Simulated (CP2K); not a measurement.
# C2H6Hg (dimethylmercury): PM6

Aim: the energy change on altering one bond length of C2H6Hg (dimethylmercury) at PM6, from 2 runs. 

Program for the calculation: CP2K 2026.2.

3 further runs of the same task are left out: 3 set aside as unsound or not needed.

## Step 1: The structure to begin with

C2H6Hg has 9 atoms, charge 0, and is taken as a singlet. As SMILES, `[CH3][Hg][CH3]`. Geometry: relaxed at PBE0-D4/def2-TZVP.

Bond lengths: C1–Hg2 2.095 Å, Hg2–C3 2.095 Å, C1–H4 1.092 Å, C1–H5 1.092 Å, C1–H6 1.092 Å, C3–H7 1.092 Å, C3–H8 1.092 Å, C3–H9 1.092 Å. Some angles: C1–Hg2–C3 180.0°, Hg2–C1–H4 110.5°, Hg2–C1–H5 110.5°, Hg2–C1–H6 110.5°, Hg2–C3–H7 110.5°, Hg2–C3–H8 110.5°, Hg2–C3–H9 110.5°, H4–C1–H5 108.4°, H4–C1–H6 108.4°, H5–C1–H6 108.4°.

## Step 2: A single-point energy at PM6

File molecule.xyz:

```xyz
9

C     -1.045830     1.414420    -1.138450
Hg     0.000010     0.000010     0.000000
C      1.045840    -1.414420     1.138460
H     -1.947040     0.970830    -1.566580
H     -0.422980     1.785030    -1.955110
H     -1.340990     2.263000    -0.517950
H      0.592440    -2.402090     1.032790
H      2.085790    -1.476060     0.811450
H      1.032770    -1.140720     2.195410
```

File job.inp:

```
&GLOBAL
  PROJECT job
  RUN_TYPE ENERGY
  PRINT_LEVEL MEDIUM
&END GLOBAL

&FORCE_EVAL
  METHOD QUICKSTEP
  &DFT
    &QS
      METHOD PM6
      EPS_DEFAULT 1.0E-10
      &SE
        &COULOMB
          CUTOFF [angstrom] 50
          RC_RANGE [angstrom] 0
        &END COULOMB
        &EXCHANGE
          CUTOFF [angstrom] 50
          RC_RANGE [angstrom] 0
        &END EXCHANGE
      &END SE
    &END QS
    &POISSON
      PERIODIC NONE
      POISSON_SOLVER ANALYTIC
    &END POISSON
    &SCF
      SCF_GUESS ATOMIC
      EPS_SCF 1.0E-07
      MAX_SCF 80
      ADDED_MOS 8
      &DIAGONALIZATION
        ALGORITHM STANDARD
      &END DIAGONALIZATION
      &MIXING
        METHOD DIRECT_P_MIXING
        ALPHA 0.4
      &END MIXING
      &SMEAR ON
        METHOD FERMI_DIRAC
        ELECTRONIC_TEMPERATURE [K] 300
      &END SMEAR
    &END SCF
    &PRINT
      &MOMENTS
        PERIODIC F
        REFERENCE COM
        MAX_MOMENT 1
      &END MOMENTS
      &MO ON
        ENERGIES T
        OCCUPATION_NUMBERS T
        NDIGITS 6
        &EACH
          QS_SCF 0
        &END EACH
        ADD_LAST NUMERIC
      &END MO
      &HIRSHFELD OFF
      &END HIRSHFELD
    &END PRINT
  &END DFT
  &SUBSYS
    &CELL
      ABC 12 12.7 12.2
      PERIODIC NONE
    &END CELL
    &TOPOLOGY
      COORD_FILE_NAME molecule.xyz
      COORD_FILE_FORMAT XYZ
      &CENTER_COORDINATES
      &END CENTER_COORDINATES
    &END TOPOLOGY
  &END SUBSYS
&END FORCE_EVAL
```

Launch:

```sh
$ OMP_NUM_THREADS=1 cp2k.psmp job.inp > job.out
```

The program printed (excerpt; [...] marks lines left out):

```text
CP2K| version string:                                       CP2K version 2026.2
[...]
 GLOBAL| Method name                                                        CP2K
[...]
 GLOBAL| Run type                                                         ENERGY
[...]
                             - Atoms:                                          9
[...]
                             - Spherical basis functions:                     18
[...]
 Number of electrons:                                                         16
[...]
     1 P_Mix/Diag. 0.40E+00    0.0     0.81270451        -8.0300120523 -8.03E+00
[...]
    19 DIIS/Diag.  0.86E-07    0.0     0.00000008       -13.0429521716 -3.02E-13
  *** SCF run converged in    19 steps ***
  Core-core repulsion energy [eV]:                            602.06835094259952
  Core Hamiltonian energy [eV]:                              -576.01810236017661
  Two-electron integral energy [eV]:                         -761.93405349432521
  Electronic energy [eV]:                                    -956.98512910733916
  Electronic entropic energy:                                  -0.00000000000000
  Fermi energy:                                                 0.00609330396013
  Total energy [eV]:                                         -354.91677816473970
  Atomic reference energy [eV]:                               355.74368929391710
  Heat of formation [kcal/mol]:                                19.06902515795984
[...]
 SE_DIPOLE| Moment [Debye]          0.00003837      -0.00002967       0.00004512
 SE_DIPOLE| Derivative [a.u.]       0.00000000       0.00000000       0.00000000
 ENERGY| Total FORCE_EVAL ( QS ) energy [hartree]            -13.042952171623064
[...]
```

It took 0.2 s on 1 thread of Arm Neoverse V2, shared host.

## Step 3: The distorted shape at the same level

File molecule.xyz:

```xyz
9

C     -0.898260     0.990159    -1.448679
Hg     0.147580    -0.424251    -0.310229
C      1.193410    -1.838681     0.828231
H     -1.799470     0.546569    -1.876809
H     -0.275410     1.360769    -2.265339
H     -1.340990     2.263000    -0.517950
H      0.740010    -2.826351     0.722561
H      2.233360    -1.900321     0.501221
H      1.180340    -1.564981     1.885181
```

File calc.inp:

```
&GLOBAL
  PROJECT calc
  RUN_TYPE ENERGY
  PRINT_LEVEL MEDIUM
&END

&FORCE_EVAL
  METHOD QUICKSTEP
  &DFT
    CHARGE 0
    MULTIPLICITY 1
    ! Quickstep
    &QS
      METHOD PM6
      EPS_DEFAULT 1.0E-10
      &SE
        &COULOMB
          CUTOFF [angstrom] 50
          RC_RANGE [angstrom] 0
        &END
        &EXCHANGE
          CUTOFF [angstrom] 50
          RC_RANGE [angstrom] 0
        &END
      &END
    &END
    ! isolated system
    &POISSON
      PERIODIC NONE
      POISSON_SOLVER ANALYTIC
    &END
    ! SCF settings
    &SCF
      SCF_GUESS ATOMIC
      EPS_SCF 1.0E-07
      MAX_SCF 80
      ADDED_MOS 8
      &DIAGONALIZATION
        ALGORITHM STANDARD
      &END
      &MIXING
        METHOD DIRECT_P_MIXING
        ALPHA 0.4
      &END
      &SMEAR ON
        METHOD FERMI_DIRAC
        ELECTRONIC_TEMPERATURE [K] 300
      &END
    &END
    ! extra output
    &PRINT
      &MOMENTS
        PERIODIC F
        REFERENCE COM
        MAX_MOMENT 1
      &END
      &MO ON
        ENERGIES T
        OCCUPATION_NUMBERS T
        NDIGITS 6
        &EACH
          QS_SCF 0
        &END
        ADD_LAST NUMERIC
      &END
      &HIRSHFELD OFF
      &END
    &END
  &END
  ! structure
  &SUBSYS
    &CELL
      ABC [angstrom] 12 13.1 12.2
      PERIODIC NONE
    &END
    &TOPOLOGY
      COORD_FILE_NAME molecule.xyz
      COORD_FILE_FORMAT XYZ
      &CENTER_COORDINATES
      &END
    &END
  &END
&END
```

Launch:

```sh
$ OMP_NUM_THREADS=1 cp2k.psmp -i calc.inp -o calc.out
```

The program printed (excerpt; [...] marks lines left out):

```text
CP2K| version string:                                       CP2K version 2026.2
[...]
 GLOBAL| Method name                                                        CP2K
[...]
 GLOBAL| Run type                                                         ENERGY
[...]
                             - Atoms:                                          9
[...]
                             - Spherical basis functions:                     18
[...]
 Number of electrons:                                                         16
[...]
     1 P_Mix/Diag. 0.40E+00    0.0     0.81271919        -8.1959382480 -8.20E+00
[...]
    25 DIIS/Diag.  0.31E-07    0.0     0.00000003       -12.9655170381 -5.15E-14
  *** SCF run converged in    25 steps ***
  Core-core repulsion energy [eV]:                            584.53517131676165
  Core Hamiltonian energy [eV]:                              -569.59143844084883
  Two-electron integral energy [eV]:                         -735.50678779586997
  Electronic energy [eV]:                                    -937.34483233878370
  Electronic entropic energy:                                  -0.00000000000000
  Fermi energy:                                                 0.01249140157863
  Total energy [eV]:                                         -352.80966102202217
  Atomic reference energy [eV]:                               355.74368929391710
  Heat of formation [kcal/mol]:                                67.66030466489089
[...]
 SE_DIPOLE| Moment [Debye]          0.28599239      -0.56099731      -0.05420767
 SE_DIPOLE| Derivative [a.u.]       0.00000000       0.00000000       0.00000000
 ENERGY| Total FORCE_EVAL ( QS ) energy [hartree]            -12.965517038083911
[...]
```

It took 0.2 s on 1 thread of Arm Neoverse V2, shared host.

## Step 4: Results

Level: PM6.

| quantity | value |
| --- | --- |
| first shape: total energy | -13.04295 Eh |
| first shape: dipole moment | 0.00 D |
| first shape: HOMO energy | -9.11 eV |
| first shape: LUMO energy | 1.06 eV |
| first shape: HOMO–LUMO gap | 10.17 eV |
| first shape: heat of formation | 19.1 kcal/mol |
| distorted shape: total energy | -12.96552 Eh |
| distorted shape: dipole moment | 0.63 D |
| distorted shape: HOMO energy | -8.82 eV |
| distorted shape: LUMO energy | 1.24 eV |
| distorted shape: HOMO–LUMO gap | 10.06 eV |
| distorted shape: heat of formation | 67.7 kcal/mol |
| energy change with the C1–H6 bond stretched from 1.092 to 1.638 Å | 2.107 eV |

In words: One bond (distorted shape) is far stretched, which a spin-restricted single reference describes badly. With the C1–H6 bond stretched from 1.092 to 1.638 Å the energy rises by 2.11 eV (49 kcal/mol). The first shape isn't relaxed at this level, so the change isn't measured from a minimum. A restricted reference can't describe the breaking bond well at this length.
